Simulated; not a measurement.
# A Zn vacancy in zincblende ZnO, 63 atoms, charge −2, part 2 of 2

PAW.

## Step 5: HSE06 on the same atoms

Input file in.yaml:

```yaml
crystal:
  lattice:
    - [9.097311, 0.000000, 0.000000]
    - [0.000000, 9.097311, 0.000000]
    - [0.000000, 0.000000, 9.097311]
  atoms:
    - { symbol: Zn, position: [0.000938, 0.001695, 0.000888] }
    - { symbol: Zn, position: [0.990454, 0.002798, 0.498807] }
    - { symbol: Zn, position: [0.003375, 0.502414, 0.003325] }
    - { symbol: Zn, position: [0.009029, 0.498080, 0.495067] }
    - { symbol: Zn, position: [0.498859, 0.002803, 0.990407] }
    - { symbol: Zn, position: [0.504113, 0.994494, 0.504059] }
    - { symbol: Zn, position: [0.495117, 0.498080, 0.008978] }
    - { symbol: Zn, position: [0.253799, 0.263408, 0.010841] }
    - { symbol: Zn, position: [0.244222, 0.227066, 0.505766] }
    - { symbol: Zn, position: [0.249557, 0.743061, 0.003628] }
    - { symbol: Zn, position: [0.248067, 0.756477, 0.501862] }
    - { symbol: Zn, position: [0.751258, 0.254695, 0.998645] }
    - { symbol: Zn, position: [0.739094, 0.263431, 0.496214] }
    - { symbol: Zn, position: [0.751852, 0.751105, 0.997962] }
    - { symbol: Zn, position: [0.746081, 0.743132, 0.500244] }
    - { symbol: Zn, position: [0.245749, 0.994206, 0.245697] }
    - { symbol: Zn, position: [0.251049, 0.002904, 0.759476] }
    - { symbol: Zn, position: [0.374620, 0.451068, 0.374602] }
    - { symbol: Zn, position: [0.254847, 0.497927, 0.740681] }
    - { symbol: Zn, position: [0.759524, 0.002909, 0.250998] }
    - { symbol: Zn, position: [0.749011, 0.001556, 0.748961] }
    - { symbol: Zn, position: [0.740728, 0.497927, 0.254799] }
    - { symbol: Zn, position: [0.746485, 0.502527, 0.746434] }
    - { symbol: Zn, position: [0.010896, 0.263409, 0.253748] }
    - { symbol: Zn, position: [0.998692, 0.254693, 0.751210] }
    - { symbol: Zn, position: [0.003675, 0.743063, 0.249507] }
    - { symbol: Zn, position: [0.998015, 0.751105, 0.751800] }
    - { symbol: Zn, position: [0.505810, 0.227085, 0.244174] }
    - { symbol: Zn, position: [0.496267, 0.263432, 0.739040] }
    - { symbol: Zn, position: [0.501916, 0.756475, 0.248013] }
    - { symbol: Zn, position: [0.500295, 0.743134, 0.746033] }
    - { symbol: O, position: [0.125061, 0.128903, 0.125008] }
    - { symbol: O, position: [0.116759, 0.116743, 0.632852] }
    - { symbol: O, position: [0.118728, 0.630747, 0.118679] }
    - { symbol: O, position: [0.123836, 0.628306, 0.625817] }
    - { symbol: O, position: [0.632897, 0.116749, 0.116714] }
    - { symbol: O, position: [0.624775, 0.128863, 0.624722] }
    - { symbol: O, position: [0.625871, 0.628305, 0.123782] }
    - { symbol: O, position: [0.630861, 0.630566, 0.630812] }
    - { symbol: O, position: [0.383440, 0.372246, 0.142034] }
    - { symbol: O, position: [0.366451, 0.371944, 0.607802] }
    - { symbol: O, position: [0.375855, 0.879716, 0.117308] }
    - { symbol: O, position: [0.373690, 0.879998, 0.632074] }
    - { symbol: O, position: [0.874314, 0.376475, 0.127562] }
    - { symbol: O, position: [0.875555, 0.376457, 0.622128] }
    - { symbol: O, position: [0.876720, 0.875552, 0.124753] }
    - { symbol: O, position: [0.872762, 0.875371, 0.624684] }
    - { symbol: O, position: [0.374694, 0.111871, 0.374643] }
    - { symbol: O, position: [0.374931, 0.137344, 0.874895] }
    - { symbol: O, position: [0.375501, 0.654335, 0.375447] }
    - { symbol: O, position: [0.374763, 0.620242, 0.874681] }
    - { symbol: O, position: [0.874951, 0.137344, 0.374879] }
    - { symbol: O, position: [0.874817, 0.126522, 0.874768] }
    - { symbol: O, position: [0.874733, 0.620241, 0.374713] }
    - { symbol: O, position: [0.874796, 0.623457, 0.874744] }
    - { symbol: O, position: [0.142094, 0.372244, 0.383395] }
    - { symbol: O, position: [0.127612, 0.376476, 0.874261] }
    - { symbol: O, position: [0.117360, 0.879716, 0.375802] }
    - { symbol: O, position: [0.124803, 0.875550, 0.876671] }
    - { symbol: O, position: [0.607858, 0.371945, 0.366405] }
    - { symbol: O, position: [0.622179, 0.376457, 0.875502] }
    - { symbol: O, position: [0.632126, 0.879997, 0.373638] }
    - { symbol: O, position: [0.624734, 0.875374, 0.872713] }
  symmetry: { detect: false }
kpoints:
  mp_grid: { grid: [1, 1, 1], shift: [0.25, 0.25, 0.25] }
hamiltonian:
  xc: hse06
total_charge: -2
scf:
  occupations: { method: fermi_dirac, width: 0.01 }
output:
  forces: true
  eigenvalues: true
  populations: true
  charged_corrections: { epsilon: 8.5 }
  eigenstates: { kpoints: [[0.25, 0.25, 0.25]], e_range: [-6.0, 6.0], localisation: true }
```

Run with:

```bash
$ dft run in.yaml --threads 8 --pin off --max-ram 118750MiB --runs-dir r --events-out ev --progress --plain --backend cuda --devices 0, --max-vram 170GiB
```

The log of this run was not kept. Its report gave:

```csv
item,value
plane waves,14771
k points,1
bands,346
electrons,566
SCF iterations,19
outer exchange loops,2
free energy (eV),-121034.2441
E at zero smearing (eV),-121034.2441
Fermi energy (eV),7.566
largest force (eV/Å),0.144 on atom 18
monopole term (eV),1.057
```

It took 14 s on 1 × NVIDIA GB200 with 8 threads of Arm Neoverse-V2, shared host; peak host memory 3.1 GiB.

At the single k point (¼, ¼, ¼) the filled levels end at 5.859 eV and the empty ones begin at 9.272 eV, a spacing of 3.41 eV.

Frontier states and how far they spread:

```
level (eV)  spin  filling  atoms sharing it  main element  its share  largest atom
     -0.54  both     2.00              40.9             O       0.74             –
     -0.41  both     2.00              28.0             O       0.75    O50 (0.11)
     -0.37  both     2.00              16.0             O       0.77    O34 (0.16)
     -0.24  both     2.00              12.8             O       0.79    O39 (0.23)
     -0.11  both     2.00              31.5             O       0.74             –
     -0.06  both     2.00               5.6             O       0.84    O39 (0.31)
      0.00  both     2.00               7.8             O       0.82    O34 (0.33)
      3.41  both     0.00              62.3             O       0.51             –
```

## Step 6: Outcome

This closing draws on all 2 parts.

| level | time | top filled to lowest empty (eV) |
| --- | --- | --- |
| PBEsol, relaxation | 3.5 s (GPU) | 1.74 |
| HSE06 | 15 s (GPU) | 3.41 |
| HSE06, at the band's top | 14 s (GPU) | 3.41 |

```
                   quantity                             value
                 relaxation  5 recorded steps, 1.00 eV gained
              largest shift                      0.17 Å (O39)
barrier forwards, backwards                     1.00, 1.00 eV
                       jump                      Zn by 3.12 Å
            band iterations                                10
    top less start by HSE06                           1.10 eV
```

**In words.** The relaxation lowers the energy by 1.00 eV; the largest shift is 0.17 Å (O39). The PBEsol barrier is 1.00 eV forwards and 1.00 eV back, about 39 times kT at 300 K, without charge corrections. The cell's size and k points aren't converged for it. The top is a first-order saddle. On the same two geometries HSE06 gives 1.10 eV. At the same k points, PBEsol gives a spacing 1.67 eV smaller than the 3.41 eV of HSE06. In a defect cell this spacing can involve defect levels, so it need not be the gap.
